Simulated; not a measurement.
# SnPbSe2: properties of a relaxed candidate

Aim: for this structure of SnPbSe2, see whether it has a gap, which orbitals make up the states near it and how charge is shared, tighten the relaxation and test it by its phonons.

Program: an electronic-structure code. Level of theory: DFT PBE, scalar-relativistic, plane waves, PAW. These are calculated values, not measurements.

1 further run of the same task is left out (it didn't finish).

## 1. The system as given

Symmetry: P4/mmm, No. 123, tetragonal system. Conventional cell: a = 5.520 Å, b = 5.520 Å, c = 3.785 Å, α = 90.00°, β = 90.00°, γ = 90.00°. Around Sn (site symmetry 4/mmm) lie 4 Se at 2.76 Å. Pb (site symmetry 4/mmm) is surrounded by 8 Se at 3.35 Å and 2 Pb at 3.78 Å. Around Se (site symmetry mmm) lie 2 Sn at 2.76 Å and 4 Pb at 3.35 Å.

Structure file:

```cif
data_structure
_symmetry_space_group_name_H-M 'P4/mmm'
_symmetry_Int_Tables_number 123
_cell_length_a 5.5201
_cell_length_b 5.5201
_cell_length_c 3.7848
_cell_angle_alpha 90.000
_cell_angle_beta 90.000
_cell_angle_gamma 90.000
_cell_volume 115.33
loop_
_atom_site_label
_atom_site_type_symbol
_atom_site_symmetry_multiplicity
_atom_site_Wyckoff_symbol
_atom_site_fract_x
_atom_site_fract_y
_atom_site_fract_z
_atom_site_occupancy
Sn1 Sn 1 a 0.00000 0.00000 0.00000 1
Pb1 Pb 1 d 0.50000 0.50000 0.50000 1
Se1 Se 2 f 0.50000 0.00000 0.00000 1
```

It is the end of an earlier relaxation with the same method, from a generated guess; it needn't be the stable form of this composition. At a tolerance of 0.05 Å it has space group P4/mmm (No. 123); it has 28.83 Å³/atom, an uncorrected energy of -0.24 eV/atom over the elements.

## 2. Bands, states and charges

input.yaml

```yaml
crystal:
  lattice:
    - [5.5200882961, 0.0, 0.0]
    - [0.0, 5.5200882961, 0.0]
    - [0.0, 0.0, 3.784754757]
  atoms:
    - { symbol: Sn, position: [0.0, 0.0, 0.0] }
    - { symbol: Pb, position: [0.5, 0.5, 0.5] }
    - { symbol: Se, position: [0.5, 0.0, 0.0] }
    - { symbol: Se, position: [0.0, 0.5, 0.0] }
basis:
  ecutwfc: 420
kpoints:
  mp_grid: { grid: [8, 8, 12] }
  band_path:
    path:
      - [[0.0, 0.0, 0.0], [0.0, 0.5, 0.0], [0.5, 0.5, 0.0], [0.0, 0.0, 0.0], [0.0, 0.0, 0.5], [0.0, 0.5, 0.5], [0.5, 0.5, 0.5], [0.0, 0.0, 0.5]]
      - [[0.0, 0.5, 0.0], [0.0, 0.5, 0.5]]
      - [[0.5, 0.5, 0.0], [0.5, 0.5, 0.5]]
    npoints: 14
hamiltonian:
  xc: pbe
scf:
  occupations: { method: gaussian, width: 0.1 }
  n_extra_bands: 10
output:
  forces: true
  stress: true
  eigenvalues: true
  populations: true
  dos: { projected: true, de: 0.02, nscf_kmesh: { grid: [10, 10, 15] } }
  bader: true
  write_density: true
  write_potential: true
  elf: true
  volumetric_format: npy
```

Started as:

```
> dft run input.yaml --threads 1 --pin off --max-ram 2048MiB --backend cpu --events-out ev --progress --plain --runs-dir out
```

The log of the run:

```text
Warning: RAYON_NUM_THREADS=1 ignored (pool sized by the plan → 1); use --threads N
scf.n_extra_bands = 10 over 30 filled bands (N_el = 60.0): the run solves 40 bands
Engine: dft, aarch64-unknown-linux-gnu
Pseudopotentials: kind: paw
Pseudopotential: Sn, paw, valence charge 14, recommended cutoff 420 eV (normal), Sn.paw
Pseudopotential: Pb, paw, valence charge 14, recommended cutoff 420 eV (normal), Pb.paw
Pseudopotential: Se, paw, valence charge 16, recommended cutoff 420 eV (normal), Se.paw
Functional definition: PBE
  parameter kappa = 0.804
  parameter beta = 0.06672455060314922
  exchange = pbe_x(kappa = kappa, mu = beta*pi^2/3)
  correlation = pbe_c(beta = beta)
Crystal: 4 atoms, lattice volume = 115.327 Å³
Basis set: ecut = 420 eV, 2273 PW (Γ), exchange–correlation on 80×80×54 points (8 copies of the dense FFT grid, shifted against one another)
Bands: 40, of which v1, the nominal top of the filled ones, is band 30 counted from 1 (29 counted from 0)
Symmetry: 16 space group operations
Space group: P4/mmm (ITA 123), of the structure as read, at distance tolerance 4.9e-5 Å
k-points: 105 of 768
Non-local potential: Sn, projectors of the file, l = 0: 2, l = 1: 2, l = 2: 2, l = 3: 2
Non-local potential: Pb, projectors of the file, l = 0: 2, l = 1: 2, l = 2: 2, l = 3: 2
Non-local potential: Se, projectors of the file, l = 0: 2, l = 1: 2, l = 2: 3, l = 3: 1
PAW form: soft (Blöchl's): semilocal exchange-correlation on the pseudo side does not see the compensation charge
PAW one-centre angular grid: Sn, 590 points (default); XC on 64 Gauss nodes
PAW one-centre angular grid: Pb, 590 points (default); XC on 64 Gauss nodes
PAW one-centre angular grid: Se, 590 points (default); XC on 64 Gauss nodes
Initial density: superposition of atomic densities (neutral atoms: chi_scale 0, normalization atom), corrected by the library's trained network
Initial wavefunctions: pseudopotential atomic-orbital guess
Functional: x = pbe(κ = 0.804, μ = 0.2195149727645171), c = pbe(β = 0.06672455060314922)
SCF iter   1: F=—  HF=-28869.734802 eV  |F-HF|=—  |Δ(HF+E_count)|=         —  Δρ=1.02e-3  dr2=1.19e-3  ethr=1.77e-3  ⟨swp⟩=8.7  Hψ=19655  notcnv=0  defer=61
preconditioner: auto → Kerker (q_TF=auto, 2.447 Å⁻¹)  [metal: Δε(μ)=0.057 eV  Ē_g=17.247 eV  σ=0.100 eV  W_gap=0.31  n_scr=30 (ndim 8)  ℏωp=21.9 eV  f_vac=0.006  D(μ)=1.43/eV (n_scr^D=4)]
SCF iter   2: F=—  HF=-28869.733485 eV  |F-HF|=—  |Δ(HF+E_count)|=   1.32e-3  Δρ=6.40e-4  dr2=5.81e-4  ethr=1.98e-6  ⟨swp⟩=2.0  Hψ=8176  notcnv=0  defer=73
SCF iter   3: F=—  HF=-28869.733507 eV  |F-HF|=—  |Δ(HF+E_count)|=   2.14e-5  Δρ=3.24e-4  dr2=1.96e-4  ethr=9.68e-7  ⟨swp⟩=2.7  Hψ=7029  notcnv=0  defer=73
SCF iter   4: F=—  HF=-28869.733542 eV  |F-HF|=—  |Δ(HF+E_count)|=   3.49e-5  Δρ=1.41e-4  dr2=2.87e-5  ethr=3.27e-7  ⟨swp⟩=2.0  Hψ=5360  notcnv=0  defer=73
SCF iter   5: F=—  HF=-28869.733524 eV  |F-HF|=—  |Δ(HF+E_count)|=   1.76e-5  Δρ=2.94e-5  dr2=3.15e-6  ethr=4.78e-8  ⟨swp⟩=2.0  Hψ=5806  notcnv=0  defer=73
SCF iter   6: F=—  HF=-28869.733523 eV  |F-HF|=—  |Δ(HF+E_count)|=   8.72e-7  Δρ=1.54e-5  dr2=7.65e-7  ethr=5.25e-9  ⟨swp⟩=2.0  Hψ=6977  notcnv=0  defer=73
SCF iter   7: F=—  HF=-28869.733523 eV  |F-HF|=—  |Δ(HF+E_count)|=   5.65e-8  Δρ=6.17e-6  dr2=1.04e-7  ethr=1.28e-9  ⟨swp⟩=2.0  Hψ=6947  notcnv=0  defer=73
SCF iter   8: F=-28869.733523 eV  HF=-28869.733523 eV  |F-HF|=1.38e-9  |Δ(HF+E_count)|=   2.01e-9  Δρ=2.02e-6  dr2=7.82e-9  ethr=1.67e-10  ⟨swp⟩=13.3  Hψ=27182  notcnv=0
SCF 1 converged in 8 iterations: F = -28869.733523 eV  dr2 = 7.82e-9
NSCF: frozen V_eff on 129 k-points
NSCF: frozen V_eff on 168 k-points
SCF converged after 8 iterations
Free energy (F): -28869.733523 eV
Harris-Foulkes:  -28869.733523 eV  (|F-HF|=1.38e-9)
Internal energy: -28869.726359 eV  (E = F + TS)
E sigma→0 (E₀):  -28869.729941 eV
Entropy (-TS):   -0.007164 eV (-1.791 meV/atom)
Fermi energy:    8.539651 eV
--- Per-component energies (eV) ---
  E_band       = -927.894394
  E_kinetic    = 707.666514
  E_local      = -7017.776619  (includes V_loc(G=0)·N_el)
  E_nonlocal   = -873.904661
  E_hartree    = 3463.204855
  E_xc         = -811.330232
  E_vxc        = -423.879535  (∫ρ·V_xc dr)
  E_paw        = -18361.118155  (= ΣΔE_a)
  E_vpaw       = -246.407175  (= ΣTr[D̂ρ^β])
  E_aug_tail   = -0.001154  (compensation charges beyond the density's cutoff)
  E_ewald      = -5976.466907
  E_smearing   = -0.007164  (= −TS)
  E_closure    = -0.000000  (closes the sum)
  Σ components = -28869.733523   (vs F -28869.733523, Δ=0.00e0)
--- Forces (eV/Å), atoms counted from 1 ---
  atom   1  Sn    -0.00000000     0.00000000     0.00000000
  atom   2  Pb     0.00000000     0.00000000     0.00000000
  atom   3  Se    -0.00000000    -0.00000000     0.00000000
  atom   4  Se     0.00000000    -0.00000000     0.00000000
  max |Σ_I F_I| component: 6.51e-30 eV/Å
--- Stress (GPa, compression-positive) ---
       -0.006452       0.000000       0.000000
        0.000000      -0.006452       0.000000
        0.000000       0.000000      -0.003280
  P = ⅓ Tr σ = -0.0054 GPa (-0.054 kbar)
--- Band table (eV; the first three rows and the last of 105) ---
  k-point 0: bands = ["-38.7690", "-38.7688", "-38.7525", "-38.7519", "-38.7258", "-38.7258", "-38.6699", "-38.6699", "-38.6673", "-38.6671", "-12.9392", "-12.9252", "-12.8783", "-12.8783", "-12.8642", "-8.8380", "-8.7767", "-8.7679", "-8.7432", "-8.7432", "-4.9655", "-3.5424", "0.5774", "3.0015", "3.5144", "3.5144", "6.1061", "6.1061", "7.0652", "8.3116", "12.7587", "12.7587", "12.9024", "12.9101", "13.1964", "13.8316", "15.4897", "15.4897", "15.6511", "16.8048"]
  k-point 1: bands = ["-38.7690", "-38.7688", "-38.7525", "-38.7519", "-38.7258", "-38.7258", "-38.6699", "-38.6699", "-38.6673", "-38.6670", "-12.9363", "-12.9251", "-12.8791", "-12.8791", "-12.8641", "-8.8298", "-8.7755", "-8.7676", "-8.7463", "-8.7463", "-4.9309", "-3.5261", "0.5830", "3.0316", "3.5602", "3.5602", "6.1510", "6.1510", "6.8830", "8.1079", "12.2499", "12.4549", "12.4549", "12.9217", "12.9631", "14.1248", "15.4392", "15.4392", "16.0216", "17.3826"]
  k-point 2: bands = ["-38.7690", "-38.7688", "-38.7525", "-38.7519", "-38.7258", "-38.7258", "-38.6699", "-38.6699", "-38.6672", "-38.6670", "-12.9284", "-12.9247", "-12.8815", "-12.8815", "-12.8639", "-8.8076", "-8.7724", "-8.7668", "-8.7548", "-8.7548", "-4.8326", "-3.4808", "0.5876", "3.1229", "3.6903", "3.6903", "6.2824", "6.2824", "6.4827", "7.6145", "11.0002", "11.7208", "11.7208", "12.1023", "13.1190", "15.1770", "15.3369", "15.3369", "17.0100", "17.2508"]
  k-point 104: bands = ["-38.7688", "-38.7688", "-38.7522", "-38.7522", "-38.7259", "-38.7258", "-38.6701", "-38.6700", "-38.6667", "-38.6667", "-12.9118", "-12.8919", "-12.8919", "-12.8916", "-12.8643", "-8.8009", "-8.8009", "-8.7647", "-8.7539", "-8.7148", "-3.7323", "-3.7323", "0.8052", "0.8594", "4.0001", "4.9063", "4.9063", "6.9050", "7.3925", "7.8939", "10.6843", "10.8514", "10.8514", "11.6183", "12.4492", "12.4492", "15.4688", "15.4688", "16.8088", "16.9634"]
--- Löwdin populations: 4 sites ---
  site symbol       q [e]
     0     Sn     13.6928
     1     Pb     13.4853
     2     Se     16.3461
     3     Se     16.3461
  spilling = 0.002162 (of n_electrons = 60.000000)
--- Bader charges: 4 sites ---
  site symbol  charge [e]  shift [e]
     0     Sn      0.7244     0.0003
     1     Pb      0.9107     0.0000
     2     Se     -0.8176     0.0002
     3     Se     -0.8176     0.0002
  estimated error of the sums over rays = 2.8e-4 e
```

It took 82 s on 1 thread of Arm Neoverse V2, shared host; peak memory 0.76 GiB.

Site by site:

```csv
atom,Löwdin electrons,Bader charge (e),Bader volume (Å³)
Sn1,13.69,+0.72,26.7
Pb2,13.49,+0.91,27.4
Se3,16.35,-0.82,30.6
Se4,16.35,-0.82,30.6
```

bands.tsv at the labelled points (eV, zero at the Fermi level; the bands nearest the Fermi level):

```
point  band 27  band 28  band 29  band 30  band 31  band 32  band 33  band 34
    Γ    -2.43    -2.43    -1.47    -0.23     4.22     4.22     4.36     4.37
    X    -1.27    -0.76    -0.73    -0.26     1.38     2.26     3.97     4.12
    M    -0.91    -0.49    -0.49     0.59     0.59     1.25     1.91     1.91
    Γ    -2.43    -2.43    -1.47    -0.23     4.22     4.22     4.36     4.37
    Z    -2.91    -2.44    -1.37    -1.37    -0.80     0.54     0.54     0.95
    R    -3.40    -2.20    -1.99    -0.28     0.67     0.81     1.36     3.52
    A    -3.63    -1.64    -1.15    -0.65     2.15     2.31     2.31     3.08
    Z    -2.91    -2.44    -1.37    -1.37    -0.80     0.54     0.54     0.95
    X    -1.27    -0.76    -0.73    -0.26     1.38     2.26     3.97     4.12
    R    -3.40    -2.20    -1.99    -0.28     0.67     0.81     1.36     3.52
    M    -0.91    -0.49    -0.49     0.59     0.59     1.25     1.91     1.91
    A    -3.63    -1.64    -1.15    -0.65     2.15     2.31     2.31     3.08
```

States per cell in windows of 1 eV, from dos.tsv and pdos.tsv (zero at the Fermi level):

```
from  to  total  Sn 5s  Sn 5p  Pb 6p  Se 4p
  -8  -7   1.08   0.46   0.04   0.00   0.28
  -7  -6   0.86   0.47   0.05   0.00   0.24
  -6  -5   0.19   0.11   0.02   0.00   0.04
  -5  -4   0.98   0.02   0.26   0.09   0.59
  -4  -3   2.80   0.08   0.39   0.49   1.71
  -3  -2   2.94   0.05   0.27   0.40   2.04
  -2  -1   3.17   0.08   0.27   0.21   2.45
  -1   0   2.10   0.16   0.39   0.10   1.38
   0   1   1.18   0.11   0.38   0.29   0.33
   1   2   2.33   0.05   0.43   1.24   0.43
   2   3   2.51   0.02   0.65   1.15   0.48
   3   4   2.79   0.03   0.71   1.26   0.59
   4   5   1.56   0.03   0.46   0.32   0.30
   5   6   1.79   0.02   0.48   0.04   0.26
```

Below -8 eV lie 46 or so more states.

Density in a lattice plane of the grid's cell (edges 5.52 and 5.52 Å, at 0.000 of the third edge), which holds Sn and Se.

Ten even steps from '0' (0.05 e/Å³) to '9' (45.31 e/Å³):
```
211000000013531000000011
000000000000100000000000
000000000000000000000000
000000000000000000000000
000000000000000000000000
000000000000000000000000
000000000000000000000000
100000000000000000000000
531000000000000000000013
961000000000000000000016
531000000000000000000013
100000000000000000000000
000000000000000000000000
000000000000000000000000
000000000000000000000000
000000000000000000000000
000000000000000000000000
000000000000100000000000
211000000013531000000011
321000000016961000000012
```
Columns run along the first of these edges and rows up along the second, over one cell in 24 and 20 even steps from the bottom left corner. Atoms in the plane (fractional): Sn at (0.00, 0.00), Se at (0.50, 0.00), Se at (0.00, 0.50).

ELF in the same plane.

Values, 12 rows by 12 columns:
```
0.06 0.20 0.30 0.39 0.70 0.70 0.52 0.70 0.70 0.39 0.30 0.20
0.30 0.30 0.24 0.20 0.54 0.76 0.80 0.76 0.54 0.20 0.24 0.30
0.45 0.39 0.20 0.08 0.19 0.50 0.62 0.50 0.19 0.08 0.20 0.39
0.73 0.70 0.54 0.19 0.07 0.12 0.17 0.12 0.07 0.19 0.54 0.70
0.48 0.70 0.76 0.50 0.12 0.07 0.08 0.07 0.12 0.50 0.76 0.70
0.10 0.52 0.80 0.62 0.17 0.08 0.07 0.08 0.17 0.62 0.80 0.52
0.48 0.70 0.76 0.50 0.12 0.07 0.08 0.07 0.12 0.50 0.76 0.70
0.73 0.70 0.54 0.19 0.07 0.12 0.17 0.12 0.07 0.19 0.54 0.70
0.45 0.39 0.20 0.08 0.19 0.50 0.62 0.50 0.19 0.08 0.20 0.39
0.30 0.30 0.24 0.20 0.54 0.76 0.80 0.76 0.54 0.20 0.24 0.30
0.06 0.20 0.30 0.39 0.70 0.70 0.52 0.70 0.70 0.39 0.30 0.20
0.00 0.06 0.30 0.45 0.73 0.48 0.10 0.48 0.73 0.45 0.30 0.06
```
Columns run along the first of these edges and rows up along the second, over one cell in 12 and 12 even steps from the bottom left corner. Atoms in the plane (fractional): Sn at (0.00, 0.00), Se at (0.50, 0.00), Se at (0.00, 0.50).

Both are smooth fields of the valence electrons: close to the nuclei they are not physical.

Maxima of ELF outside the ion cores: 0.82 beside Se, off the lines to its neighbours, 0.9 Å from Se; 0.46 beside Sn, off the lines to its neighbours, 1.4 Å from Sn.

## 3. Variant: xc revpbe, ecutwfc left out

input.yaml

```yaml
crystal:
  lattice:
    - [5.5200882961, 0.0, 0.0]
    - [0.0, 5.5200882961, 0.0]
    - [0.0, 0.0, 3.784754757]
  atoms:
    - { symbol: Sn, position: [0.0, 0.0, 0.0] }
    - { symbol: Pb, position: [0.5, 0.5, 0.5] }
    - { symbol: Se, position: [0.5, 0.0, 0.0] }
    - { symbol: Se, position: [0.0, 0.5, 0.0] }
kpoints:
  mp_grid: { grid: [8, 8, 12] }
hamiltonian:
  xc: revpbe
scf:
  occupations: { method: gaussian, width: 0.1 }
output:
  forces: true
  eigenvalues: true
  stress: true
```

Started as:

```
> dft run input.yaml --threads 1 --pin off --max-ram 2048MiB --backend cpu --events-out ev --progress --plain --runs-dir out
```

The log of the run, cut to the lines that bear on the results:

```text
Warning: RAYON_NUM_THREADS=1 ignored (pool sized by the plan → 1); use --threads N
[...]
[... 4 set-up lines as earlier in the session ...]
Functional definition: revPBE
[...]
Crystal: 4 atoms, lattice volume = 115.327 Å³
Basis set: ecut = 420 eV, 2273 PW (Γ), exchange–correlation on 80×80×54 points (8 copies of the dense FFT grid, shifted against one another)
Bands: 36, of which v1, the nominal top of the filled ones, is band 30 counted from 1 (29 counted from 0)
[... 2 set-up lines as earlier in the session ...]
k-points: 105 of 768
[...]
SCF iter   1: F=—  HF=-28895.288707 eV  |F-HF|=—  |Δ(HF+E_count)|=         —  Δρ=1.89e-3  dr2=4.77e-3  ethr=1.77e-3  ⟨swp⟩=7.0  Hψ=15528  notcnv=0
[...]
SCF iter   8: F=-28895.286624 eV  HF=-28895.286624 eV  |F-HF|=6.66e-9  |Δ(HF+E_count)|=   5.55e-8  Δρ=2.99e-6  dr2=2.53e-8  ethr=1.67e-10  ⟨swp⟩=8.8  Hψ=15563  notcnv=0
[...]
SCF converged after 8 iterations
Free energy (F): -28895.286624 eV
[...]
E sigma→0 (E₀):  -28895.282994 eV
Entropy (-TS):   -0.007259 eV (-1.815 meV/atom)
Fermi energy:    8.639943 eV
[...]
--- Forces (eV/Å), atoms counted from 1 ---
  atom   1  Sn     0.00000000     0.00000000     0.00000000
  atom   2  Pb     0.00000000     0.00000000     0.00000000
  atom   3  Se     0.00000000    -0.00000000     0.00000000
  atom   4  Se     0.00000000     0.00000000     0.00000000
[...]
--- Stress (GPa, compression-positive) ---
        1.219087       0.000000       0.000000
        0.000000       1.219087       0.000000
        0.000000       0.000000       1.006550
  P = ⅓ Tr σ = 1.1482 GPa (11.482 kbar)
--- Band table (eV; the first three rows and the last of 105) ---
[...]
```

It took 21 s on 1 thread of Arm Neoverse V2, shared host; peak memory 0.58 GiB.

| run | ending | energy change | pressure (GPa) | gap (eV) | force (eV/Å) | cycles | time |
| --- | --- | --- | --- | --- | --- | --- | --- |
| step 2 | converged | - | 0.0 | 0.00 | 0.00 | 8 | 82 s |
| variant | converged | not comparable | 1.1 | 0.00 | 0.00 | 8 | 21 s |

A change of functional puts the total energy on another scale; the pressure goes from 0.0 to 1.1 GPa. At this fixed cell a higher pressure means that this functional prefers a larger volume than the reference.

## 4. Relaxing to 0.001 eV/Å, on the response runs' mesh and smearing

input.yaml

```yaml
crystal:
  lattice:
    - [5.5200882961, 0.0, 0.0]
    - [0.0, 5.5200882961, 0.0]
    - [0.0, 0.0, 3.784754757]
  atoms:
    - { symbol: Sn, position: [0.0, 0.0, 0.0] }
    - { symbol: Pb, position: [0.5, 0.5, 0.5] }
    - { symbol: Se, position: [0.5, 0.0, 0.0] }
    - { symbol: Se, position: [0.0, 0.5, 0.0] }
basis:
  ecutwfc: 420
kpoints:
  mp_grid: { grid: [8, 8, 12] }
hamiltonian:
  xc: pbe
scf:
  occupations: { method: fermi_dirac, width: 0.15 }
output:
  forces: true
  stress: true
  eigenvalues: true
relax:
  adjacent_minimum: "off"
  f_tol: 0.001
  max_steps: 60
  cell: { stress_tol: 0.01 }
```

Started as:

```
> dft run input.yaml --threads 1 --pin off --max-ram 2048MiB --backend cpu --events-out ev --progress --plain --runs-dir out
```

The log of the run, cut to the lines that bear on the results:

```text
Warning: RAYON_NUM_THREADS=1 ignored (pool sized by the plan → 1); use --threads N
band count auto-derived: 37 (N_el = 60.0; filled up to band 30; 36 by the electrons, moments and atoms)
[...]
[... 5 set-up lines as earlier in the session ...]
[...]
Crystal: 4 atoms, lattice volume = 115.327 Å³
Basis set: ecut = 420 eV, 2273 PW (Γ), exchange–correlation on 80×80×54 points (8 copies of the dense FFT grid, shifted against one another)
Bands: 37, of which v1, the nominal top of the filled ones, is band 30 counted from 1 (29 counted from 0)
[... 1 set-up line as earlier in the session ...]
[...]
  atom   3  Se     0.00000000     0.00000000     0.00000000
  atom   4  Se     0.00000000     0.00000000     0.00000000
[...]
--- Stress (GPa, compression-positive) ---
        0.004597       0.000000       0.000000
        0.000000       0.004597       0.000000
        0.000000       0.000000       0.001977
  P = ⅓ Tr σ = 0.0037 GPa (0.037 kbar)
--- Band table (eV; the first three rows and the last of 105) ---
[...]
--- Relaxed structure (3 steps of the walk, 3 accepted, 1 SCFs on fresh bases) ---
  F+E_penalty+E_count = -28869.78251261 eV   max|allowed force component| = 1.343e-28 eV/Å   (the final SCF, on the basis selected at the relaxed cell)
  cell:  # Å, volume = 114.9744 Å³
    - [5.5245080970890745, 0.0, 0.0]
    - [0.0, 5.5245080970890745, 0.0]
    - [0.0, 0.0, 3.7671596230491797]
  atoms:
    - { symbol: Sn, position: [1.149921732035527e-37, -2.3424331578501476e-38, 0.0] }
    - { symbol: Pb, position: [0.5, 0.5, 0.4999999999999999] }
    - { symbol: Se, position: [0.5, 1.2138062727041673e-37, 0.0] }
    - { symbol: Se, position: [-1.7461774449428373e-37, 0.5, 0.0] }
```

Wall time 85 s (1 thread of Arm Neoverse V2, shared host); peak memory 0.61 GiB.

The steps of the relaxation:

```csv
step,E - E(step 1) (eV/cell),largest force component (eV/Å),pressure (GPa),volume (Å³)
1,0.0000,0.0000,-0.03,115.33
2,-0.0004,0.0000,-0.02,115.04
3,-0.0004,0.0000,0.00,114.97
4,-0.0004,0.0000,0.00,114.97
```

Step 1 is the start. Step 4 repeats the geometry before it on a plane-wave basis chosen anew for that cell, so its energy need not be comparable with the rows above.

|  | before | after | change |
| --- | --- | --- | --- |
| a (Å) | 5.520 | 5.525 | +0.1 % |
| b (Å) | 5.520 | 5.525 | +0.1 % |
| c (Å) | 3.785 | 3.767 | -0.5 % |
| volume (Å³/atom) | 28.83 | 28.74 | -0.3 % |
| shortest distance (Å) | 2.760 | 2.762 | +0.1 % |
| space group (0.01 Å) | P4/mmm | P4/mmm | same |

The run keeps the 16 symmetry operations of the start, so it could not have lowered the symmetry.

(Part 1 of 2 ends here.)
